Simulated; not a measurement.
**B2PLYP/6-31G run of CH4 (methane)**

Aim: the electronic atomisation energy of CH4 (methane) at B2PLYP/6-31G, from 3 runs. 

The calculation is run with an electronic-structure code.

56 further runs of the same task are left out: 2 that didn't finish, 54 set aside as unsound or not needed.

## (1) Starting point

CH4: 5 atoms, total charge 0, spin state singlet. SMILES: `C`. The shape is that of a PBE0-D4/def2-TZVP optimisation.

Bond lengths: C1–H2 1.090 Å, C1–H3 1.090 Å, C1–H4 1.090 Å, C1–H5 1.090 Å. Angles: H2–C1–H3 109.5°, H2–C1–H4 109.5°, H2–C1–H5 109.5°, H3–C1–H4 109.5°, H3–C1–H5 109.5°, H4–C1–H5 109.5°.

## (2) The energy at B2PLYP/6-31G

The input, run.yaml:

```yaml
crystal:
  periodic: [false, false, false]
  atoms:
    - {symbol: C, position_ang: [0.000000, -0.000000, -0.000000]}
    - {symbol: H, position_ang: [0.159000, -0.243200, 1.050200]}
    - {symbol: H, position_ang: [-1.006700, 0.395200, -0.132900]}
    - {symbol: H, position_ang: [0.119700, -0.899500, -0.603300]}
    - {symbol: H, position_ang: [0.728100, 0.747400, -0.313900]}
basis:
  gaussian:
    orbitals: 6-31G
hamiltonian:
  xc: {name: B2PLYP}
correlation:
  frozen_orbitals: {C: 1, H: 0}
accuracy: high
```

Run with:

```console
dft run run.yaml --threads 1 --pin off --max-ram 2610MiB --events-out events.jsonl --progress --plain --runs-dir runs
```

The log of the run:

```text
Warning: RAYON_NUM_THREADS=1 ignored (pool sized by the plan → 1); use --threads N
Functional definition: B2PLYP
  name "B2PLYP"
  parameter a = 0.53
  parameter c = 0.27
  exchange = (1 - a)*b88_x + a*exact_x
  correlation = (1 - c)*lyp_c + c*(mp2_os + mp2_ss)
411 factors; integrals over basis functions are off by at most 2.1e-9 eV
mean field evaluation 1: about -1097.5586 eV, gradient 2.6e1 eV
mean field evaluation 2: about -1097.5489 eV, gradient 2.6e1 eV
mean field evaluation 4: about -1099.1636 eV, gradient 3.6e-1 eV
mean field evaluation 8: about -1099.1638 eV, gradient 2.0e-4 eV
mean field -1099.16383231 eV, -40.3935257975 hartree, gradient 1.7e-8 eV, S^2 0.000000; 0 other end points of the search recorded, 0 dependent functions left out
1 core orbitals not correlated: weight in the atoms' cores, before any rotation towards them, 1.000 or more for the frozen orbitals, at most 0.000 for the correlated occupied ones
reference -1099.16384680 eV, -40.3935263298 hartree; 4, 4 occupied and 12, 12 virtual orbitals, 411 factors
second order -3.29279499 eV of doubles, -0.00000000 eV of singles
Total energy: -1100.05290145 eV, -40.4261984855 hartree
```

It took 0.7 s on 1 thread of Arm Neoverse V2, shared host.

## (3) The C atom, same level

The input, run.yaml:

```yaml
crystal:
  periodic: [false, false, false]
  atoms:
    - {symbol: C, position_ang: [0.000000, 0.000000, 0.000000]}
basis:
  gaussian:
    orbitals: 6-31G
hamiltonian:
  xc: {name: B2PLYP}
accuracy: high
correlation:
  frozen_orbitals: {C: 1}
magnetization:
  spin_polarized: true
  initial_magnetization: 2
```

Run the same way, it converges to -37.79834 Eh (log not shown).

## (4) The H atom

The input, run.yaml:

```yaml
crystal:
  periodic: [false, false, false]
  atoms:
    - {symbol: H, position_ang: [0.000000, 0.000000, 0.000000]}
basis:
  gaussian:
    orbitals: 6-31G
magnetization:
  spin_polarized: true
  initial_magnetization: 1
hamiltonian:
  xc: {name: B2PLYP}
correlation:
  frozen_orbitals: {H: 0}
accuracy: high
```

Run the same way, it converges to -0.49692 Eh (log not shown).

## (5) What came out

At B2PLYP/6-31G, 1 core orbital frozen:

```
                     quantity         value
       molecule: total energy  -40.42620 Eh
         C atom: total energy  -37.79834 Eh
                 C atom: ⟨S²⟩         2.001
         H atom: total energy   -0.49692 Eh
                 H atom: ⟨S²⟩         0.750
electronic atomisation energy     17.420 eV
```

In words: Taking the molecule apart into free atoms costs 17.42 eV (402 kcal/mol), before zero-point energy and without spin-orbit coupling. The basis has no polarisation functions, which makes bonds too weak.
